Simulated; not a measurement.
# CdSn2Te3: further runs on a relaxed guess

The task, for CdSn2Te3: compute bands, density of states and charges, tighten the relaxation, test it by its phonons and repeat the electronic structure at other levels of theory.

Method: DFT PBE, scalar-relativistic, plane waves, PAW, unless a step names another level.

3 further runs of the same task are left out: 2 that didn't finish, 1 set aside as unsound or not needed.

### 1 The system as given

Symmetry: R32, No. 155, trigonal system. The conventional cell has a = 7.364 Å, b = 7.364 Å, c = 12.149 Å, α = 90.00°, β = 90.00°, γ = 120.00°. Cd (site symmetry 32) is surrounded by 6 Te at 3.17 Å. Sn (site symmetry 3) has 6 Te at 3.18 to 3.19 Å as nearest neighbours. Around Te (site symmetry 2) lie 2 Cd at 3.17 Å and 4 Sn at 3.18 to 3.19 Å.

As a file:

```cif
data_structure
_symmetry_space_group_name_H-M 'R32:H'
_symmetry_Int_Tables_number 155
_cell_length_a 7.3637
_cell_length_b 7.3637
_cell_length_c 12.1492
_cell_angle_alpha 90.000
_cell_angle_beta 90.000
_cell_angle_gamma 120.000
_cell_volume 570.52
loop_
_atom_site_label
_atom_site_type_symbol
_atom_site_symmetry_multiplicity
_atom_site_Wyckoff_symbol
_atom_site_fract_x
_atom_site_fract_y
_atom_site_fract_z
_atom_site_occupancy
Cd1 Cd 3 b 0.33333 0.66667 0.16667 1
Sn1 Sn 6 c 0.33333 0.66667 0.50220 1
Te1 Te 9 d 0.00000 0.33633 0.00000 1
```

The cell was relaxed beforehand at this level, from a generated guess; it is a trial structure. At a tolerance of 0.05 Å it has space group R32 (No. 155); it has 31.70 Å³/atom, an uncorrected energy of -0.17 eV/atom over the elements.

### 2 Electronic structure at the relaxed geometry

Input file input.yaml:

```yaml
crystal:
  lattice:
    - [3.6818642853, 2.1257253363, 4.0497251102]
    - [-3.6818642853, 2.1257253363, 4.0497251102]
    - [0.0, -4.2514506725, 4.0497251103]
  atoms:
    - { symbol: Cd, position: [0.5, 0.5, 0.5] }
    - { symbol: Sn, position: [0.8355348099, 0.8355348099, 0.8355348099] }
    - { symbol: Sn, position: [0.1644651901, 0.1644651901, 0.1644651901] }
    - { symbol: Te, position: [0.0, 0.3363273862, 0.6636726138] }
    - { symbol: Te, position: [0.3363273862, 0.6636726138, 0.0] }
    - { symbol: Te, position: [0.6636726138, 0.0, 0.3363273862] }
basis:
  ecutwfc: 420
kpoints:
  mp_grid: { grid: [6, 6, 6] }
  band_path:
    path:
      - [[0.0, 0.0, 0.0], [0.5, 0.5, 0.5], [0.64964907, 0.35035093, 0.5]]
      - [[0.5, -0.35035093, 0.35035093], [0.5, 0.0, 0.0], [0.0, 0.0, 0.0], [0.42517546, -0.42517546, 0.0]]
      - [[0.57482454, 0.0, 0.42517546], [0.5, 0.0, 0.5], [0.0, 0.0, 0.0]]
    npoints: 14
hamiltonian:
  xc: pbe
scf:
  occupations: { method: gaussian, width: 0.1 }
  n_extra_bands: 15
output:
  forces: true
  stress: true
  eigenvalues: true
  populations: true
  dos: { projected: true, de: 0.02, nscf_kmesh: { grid: [8, 8, 8] } }
  bader: true
  write_density: true
  write_potential: true
  elf: true
  volumetric_format: npy
```

Started as:

```bash
$ dft run input.yaml --threads 1 --pin off --max-ram 2560MiB --backend cpu --events-out ev --progress --plain --runs-dir out
```

Output:

```text
Warning: RAYON_NUM_THREADS=1 ignored (pool sized by the plan → 1); use --threads N
scf.n_extra_bands = 15 over 48 filled bands (N_el = 96.0): the run solves 63 bands
Engine: dft, x86_64-unknown-linux-gnu
Pseudopotentials: kind: paw
Pseudopotential: Cd, paw, valence charge 20, recommended cutoff 420 eV (normal), Cd.paw
Pseudopotential: Sn, paw, valence charge 14, recommended cutoff 420 eV (normal), Sn.paw
Pseudopotential: Te, paw, valence charge 16, recommended cutoff 420 eV (normal), Te.paw
Functional definition: PBE
  parameter kappa = 0.804
  parameter beta = 0.06672455060314922
  exchange = pbe_x(kappa = kappa, mu = beta*pi^2/3)
  correlation = pbe_c(beta = beta)
Crystal: 6 atoms, lattice volume = 190.174 Å³
Basis set: ecut = 420 eV, 3733 PW (Γ), exchange–correlation on 80×80×80 points (8 copies of the dense FFT grid, shifted against one another)
Bands: 63, of which v1, the nominal top of the filled ones, is band 48 counted from 1 (47 counted from 0)
Symmetry: 6 space group operations
Space group: R32 (ITA 155), of the structure as read, at distance tolerance 5.8e-5 Å
k-points: 32 of 216 (time reversal used)
Non-local potential: Cd, projectors of the file, l = 0: 3, l = 1: 2, l = 2: 2, l = 3: 1
Non-local potential: Sn, projectors of the file, l = 0: 2, l = 1: 2, l = 2: 2, l = 3: 2
Non-local potential: Te, projectors of the file, l = 0: 2, l = 1: 2, l = 2: 2, l = 3: 2
PAW form: soft (Blöchl's): semilocal exchange-correlation on the pseudo side does not see the compensation charge
PAW one-centre angular grid: Cd, 590 points (default); XC on 64 Gauss nodes
PAW one-centre angular grid: Sn, 590 points (default); XC on 64 Gauss nodes
PAW one-centre angular grid: Te, 590 points (default); XC on 64 Gauss nodes
Initial density: superposition of atomic densities (neutral atoms: chi_scale 0, normalization atom), corrected by the library's trained network
Initial wavefunctions: pseudopotential atomic-orbital guess
Functional: x = pbe(κ = 0.804, μ = 0.2195149727645171), c = pbe(β = 0.06672455060314922)
SCF iter   1: F=—  HF=-41243.757267 eV  |F-HF|=—  |Δ(HF+E_count)|=         —  Δρ=1.84e-3  dr2=7.63e-3  ethr=1.77e-3  ⟨swp⟩=7.9  Hψ=8684  notcnv=0  defer=99
preconditioner: auto → LDOS  [metal: Δε(μ)=0.071 eV  Ē_g=10.304 eV  σ=0.100 eV  W_gap=0.37  n_scr=50 (ndim 8)  ℏωp=16.6 eV  f_vac=0.029  D(μ)=1.68/eV (n_scr^D=6)  β→1.0]
SCF iter   2: F=—  HF=-41243.760730 eV  |F-HF|=—  |Δ(HF+E_count)|=   3.46e-3  Δρ=8.54e-4  dr2=1.62e-3  ethr=7.94e-6  ⟨swp⟩=2.2  Hψ=3274  notcnv=0  defer=111
SCF iter   3: F=—  HF=-41243.760427 eV  |F-HF|=—  |Δ(HF+E_count)|=   3.03e-4  Δρ=5.26e-4  dr2=4.43e-4  ethr=1.69e-6  ⟨swp⟩=2.0  Hψ=3312  notcnv=0  defer=111
SCF iter   4: F=—  HF=-41243.760286 eV  |F-HF|=—  |Δ(HF+E_count)|=   1.41e-4  Δρ=6.44e-5  dr2=8.30e-6  ethr=4.62e-7  ⟨swp⟩=2.0  Hψ=3289  notcnv=0  defer=111
SCF iter   5: F=—  HF=-41243.760316 eV  |F-HF|=—  |Δ(HF+E_count)|=   2.94e-5  Δρ=2.00e-5  dr2=8.73e-7  ethr=8.65e-9  ⟨swp⟩=2.0  Hψ=3095  notcnv=0  defer=111
SCF iter   6: F=-41243.760316 eV  HF=-41243.760316 eV  |F-HF|=1.27e-9  |Δ(HF+E_count)|=   3.02e-8  Δρ=4.06e-6  dr2=3.43e-8  ethr=1.04e-10  ⟨swp⟩=17.8  Hψ=16848  notcnv=0
SCF 1 converged in 6 iterations: F = -41243.760316 eV  dr2 = 3.43e-8
NSCF: frozen V_eff on 101 k-points
NSCF: frozen V_eff on 65 k-points
SCF converged after 6 iterations
Free energy (F): -41243.760316 eV
Harris-Foulkes:  -41243.760316 eV  (|F-HF|=1.27e-9)
Internal energy: -41243.751764 eV  (E = F + TS)
E sigma→0 (E₀):  -41243.756040 eV
Entropy (-TS):   -0.008552 eV (-1.425 meV/atom)
Fermi energy:    9.116524 eV
--- Per-component energies (eV) ---
  E_band       = -1468.177253
  E_kinetic    = 1415.114073
  E_local      = -9371.859438  (includes V_loc(G=0)·N_el)
  E_nonlocal   = -962.951237
  E_hartree    = 5279.469318
  E_xc         = -1314.579078
  E_vxc        = -725.127411  (∫ρ·V_xc dr)
  E_paw        = -26337.625090  (= ΣΔE_a)
  E_vpaw       = -2382.297345  (= ΣTr[D̂ρ^β])
  E_aug_tail   = -0.000512  (compensation charges beyond the density's cutoff)
  E_ewald      = -9951.319800
  E_smearing   = -0.008552  (= −TS)
  E_closure    = -0.000000  (closes the sum)
  Σ components = -41243.760316   (vs F -41243.760316, Δ=0.00e0)
--- Forces (eV/Å), atoms counted from 1 ---
  atom   1  Cd     0.00000000     0.00000000    -0.00000000
  atom   2  Sn    -0.00000000    -0.00000000    -0.00172232
  atom   3  Sn    -0.00000000     0.00000000     0.00172232
  atom   4  Te    -0.00101222     0.00175322    -0.00000000
  atom   5  Te     0.00202444     0.00000000     0.00000000
  atom   6  Te    -0.00101222    -0.00175322     0.00000000
  max |Σ_I F_I| component: 2.03e-16 eV/Å
--- Stress (GPa, compression-positive) ---
        0.047152       0.000000       0.000000
        0.000000       0.047152      -0.000000
        0.000000      -0.000000      -0.035175
  P = ⅓ Tr σ = 0.0197 GPa (0.197 kbar)
--- Band table (eV; the first three rows and the last of 32) ---
  k-point 0: bands = ["-93.5628", "-54.6329", "-54.6329", "-54.6094", "-27.5432", "-27.5399", "-27.5399", "-27.5378", "-27.5373", "-27.5373", "-27.5332", "-27.5323", "-27.5323", "-27.5147", "-27.5147", "-27.5138", "-27.5136", "-27.5135", "-27.5135", "-12.5494", "-12.5494", "-12.5435", "-12.5435", "-12.5387", "-12.5387", "-12.5329", "-12.5284", "-12.5284", "-12.5138", "-3.0483", "-1.4925", "-1.4925", "0.5019", "0.5019", "0.5644", "0.6625", "0.6625", "2.3739", "3.3078", "5.4479", "5.5027", "5.5027", "6.0885", "6.0885", "6.3168", "7.2556", "7.9607", "7.9607", "8.1167", "9.6583", "9.6583", "12.1743", "12.1743", "13.0201", "13.6574", "14.1253", "15.2042", "15.2042", "15.5367", "16.3310", "16.4657", "16.4657", "18.6400"]
  k-point 1: bands = ["-93.5628", "-54.6329", "-54.6329", "-54.6094", "-27.5430", "-27.5405", "-27.5395", "-27.5378", "-27.5373", "-27.5372", "-27.5331", "-27.5324", "-27.5322", "-27.5147", "-27.5145", "-27.5141", "-27.5140", "-27.5134", "-27.5133", "-12.5501", "-12.5493", "-12.5437", "-12.5428", "-12.5391", "-12.5377", "-12.5324", "-12.5289", "-12.5281", "-12.5142", "-2.9590", "-1.6338", "-1.4483", "0.4952", "0.5045", "0.5619", "0.6266", "0.6772", "2.3193", "3.2454", "4.9878", "5.3197", "5.8200", "5.9007", "6.4832", "6.7586", "7.1124", "7.7110", "7.8333", "8.7689", "9.5077", "10.4852", "11.8813", "12.3339", "13.0876", "13.4109", "13.5867", "14.4556", "15.0133", "15.7872", "16.1296", "16.5333", "17.1053", "18.1060"]
  k-point 2: bands = ["-93.5628", "-54.6329", "-54.6329", "-54.6094", "-27.5425", "-27.5411", "-27.5393", "-27.5377", "-27.5374", "-27.5372", "-27.5330", "-27.5326", "-27.5322", "-27.5146", "-27.5144", "-27.5143", "-27.5141", "-27.5134", "-27.5130", "-12.5513", "-12.5492", "-12.5440", "-12.5417", "-12.5396", "-12.5357", "-12.5312", "-12.5300", "-12.5277", "-12.5150", "-2.7066", "-1.9245", "-1.4376", "0.4864", "0.5118", "0.5562", "0.5799", "0.6787", "2.3540", "2.9632", "4.8257", "5.0169", "5.8012", "6.0307", "6.4217", "6.8627", "7.3751", "7.6289", "8.5396", "9.5548", "10.2426", "11.2434", "11.5802", "12.1523", "12.2798", "12.7031", "13.5153", "14.0695", "14.4575", "14.6755", "15.9143", "16.9375", "17.1504", "17.4809"]
  k-point 31: bands = ["-93.5628", "-54.6329", "-54.6329", "-54.6094", "-27.5415", "-27.5415", "-27.5400", "-27.5375", "-27.5375", "-27.5373", "-27.5327", "-27.5327", "-27.5325", "-27.5147", "-27.5147", "-27.5138", "-27.5136", "-27.5136", "-27.5136", "-12.5484", "-12.5484", "-12.5441", "-12.5441", "-12.5332", "-12.5332", "-12.5311", "-12.5311", "-12.5277", "-12.5195", "-2.0498", "-1.7351", "-1.7351", "0.4436", "0.5007", "0.5007", "0.6204", "0.6204", "1.1617", "1.6350", "4.0449", "5.2305", "5.2305", "7.2203", "7.2203", "8.4655", "8.7527", "8.7554", "8.7554", "10.6935", "11.1690", "11.3826", "11.3826", "11.8950", "11.8950", "13.2065", "13.8640", "13.8640", "14.0241", "15.8949", "15.8949", "16.1289", "16.1289", "16.4443"]
--- Löwdin populations: 6 sites ---
  site symbol       q [e]
     0     Cd     19.0188
     1     Sn     13.8767
     2     Sn     13.8767
     3     Te     16.2918
     4     Te     16.2918
     5     Te     16.2918
  spilling = 0.003671 (of n_electrons = 96.000000)
--- Bader charges: 6 sites ---
  site symbol  charge [e]  shift [e]
     0     Cd      0.4863     0.0000
     1     Sn      0.6331     0.0000
     2     Sn      0.6331     0.0000
     3     Te     -0.5842     0.0000
     4     Te     -0.5842     0.0000
     5     Te     -0.5842     0.0000
  estimated error of the sums over rays = 2.9e-4 e
```

Run time: 3.4 min. Hardware: 1 thread of Intel Xeon at 2.70GHz, shared host; peak memory 0.95 GiB.

Site by site:

```csv
atom,Löwdin electrons,Bader charge (e),Bader volume (Å³)
Cd1,19.02,+0.49,24.4
Sn2,13.88,+0.63,27.1
Sn3,13.88,+0.63,27.1
Te4,16.29,-0.58,37.2
Te5,16.29,-0.58,37.2
Te6,16.29,-0.58,37.2
```

The Löwdin counts miss 0.35 of the 96 electrons, which the atomic orbitals do not span, so they are no charges.

From bands.tsv, the levels nearest the Fermi level at the path's corners, in eV from the Fermi level:

```
point  band 45  band 46  band 47  band 48  band 49  band 50  band 51  band 52
    Γ    -2.80    -1.86    -1.16    -1.16    -1.00     0.54     0.54     3.06
    T    -0.65    -0.36    -0.36    -0.36     1.58     2.05     2.27     2.27
   H2    -1.59    -0.56    -0.41    -0.34     0.93     1.93     2.20     2.40
   H0    -1.59    -0.56    -0.41    -0.34     0.93     1.93     2.20     2.40
    L    -2.36    -2.03    -1.02     0.17     1.32     1.46     1.81     2.30
    Γ    -2.80    -1.86    -1.16    -1.16    -1.00     0.54     0.54     3.06
   S0    -1.49    -1.35    -1.10    -0.76     0.38     1.84     1.89     2.35
   S2    -1.49    -1.35    -1.10    -0.76     0.38     1.84     1.89     2.35
    F    -1.65    -1.31    -0.92    -0.66     0.51     1.73     1.93     2.44
    Γ    -2.80    -1.86    -1.16    -1.16    -1.00     0.54     0.54     3.06
```

Counts of states by energy window (eV from the Fermi level), total and by projection:

```
from  to  total  Cd 5s  Sn 5s  Sn 5p  Te 5p
  -8  -7   1.80   0.01   1.12   0.04   0.46
  -7  -6   2.10   0.01   1.38   0.04   0.42
  -6  -5   0.18   0.03   0.06   0.01   0.06
  -5  -4   2.45   0.43   0.04   0.47   1.40
  -4  -3   3.54   0.12   0.11   0.97   2.20
  -3  -2   4.35   0.14   0.19   0.90   2.93
  -2  -1   4.79   0.12   0.20   0.60   3.66
  -1   0   2.83   0.08   0.30   0.35   1.96
   0   1   1.93   0.32   0.08   0.78   0.56
   1   2   3.64   0.34   0.06   1.83   0.92
   2   3   3.74   0.15   0.03   1.90   0.94
   3   4   4.38   0.06   0.02   1.96   1.11
   4   5   3.78   0.03   0.01   0.64   0.45
   5   6   3.58   0.02   0.01   0.25   0.21
```

A further 74 or so states lie below the table's range.

Axes a, b and c in the maps are those of this run's conventional cell (a, b, c = 7.364, 7.364, 12.149 Å).

Density in a lattice plane of the grid's cell (edges 7.36 and 12.15 Å, at 0.000 of the third edge), which holds Cd and Sn and Te.

Ten even steps from ' ' (0.02 e/Å³) to '@' (26.59 e/Å³):
```
          ..                
                            
++..                      ..
::                          
                            
        ::::                
        --==                
                            
::                          
@@--                      --
::                          
                            
        --==                
        ::::                
                            
::                          
++..                      ..
                            
          ..                
        --++..              
```
Columns run along the first of these edges and rows up along the second, over one cell in 14 and 20 even steps from the bottom left corner. Atoms in the plane (fractional): Cd at (1.00, 0.50), Sn at (1.00, 0.84), Sn at (1.00, 0.16), Te at (0.33, 0.67), Te at (0.34, 0.00), Te at (0.33, 0.33).

ELF in the same plane.

Ten even steps from ' ' (0.00) to '@' (0.92):
```
::::++**--::++##::      ..::
------++******--..    ..----
  ..--::......        ::--..
  ::----::--::..      ::--::
----==**++++**++..    ..::--
....**++....==##::      ....
  ..**++    ==**--          
....==**++==****..      ....
++--..--++++==::      ....==
@@**::..              ..::**
++--..--++++==::      ....==
....==**++==****..      ....
  ..**++    ==**--          
....**++....==##::      ....
----==**++++**++..    ..::--
  ::----::--::..      ::--::
  ..--::......        ::--..
------++******--..    ..----
::::++**--::++##::      ..::
  ..**++    --**--          
```
Columns run along the first of these edges and rows up along the second, over one cell in 14 and 20 even steps from the bottom left corner. Atoms in the plane (fractional): Cd at (1.00, 0.50), Sn at (1.00, 0.84), Sn at (1.00, 0.16), Te at (0.33, 0.67), Te at (0.34, 0.00), Te at (0.33, 0.33).

Both are smooth fields of the valence electrons: close to the nuclei they are not physical.

The highest ELF values outside the cores: 0.67 on the Te–Cd line, 1.3 Å from Te; 0.67 beside Te, off the lines to its neighbours, 1.3 Å from Te; 0.65 on the Te–Sn line, 1.3 Å from Te.

(Part 1 of 4 ends here.)
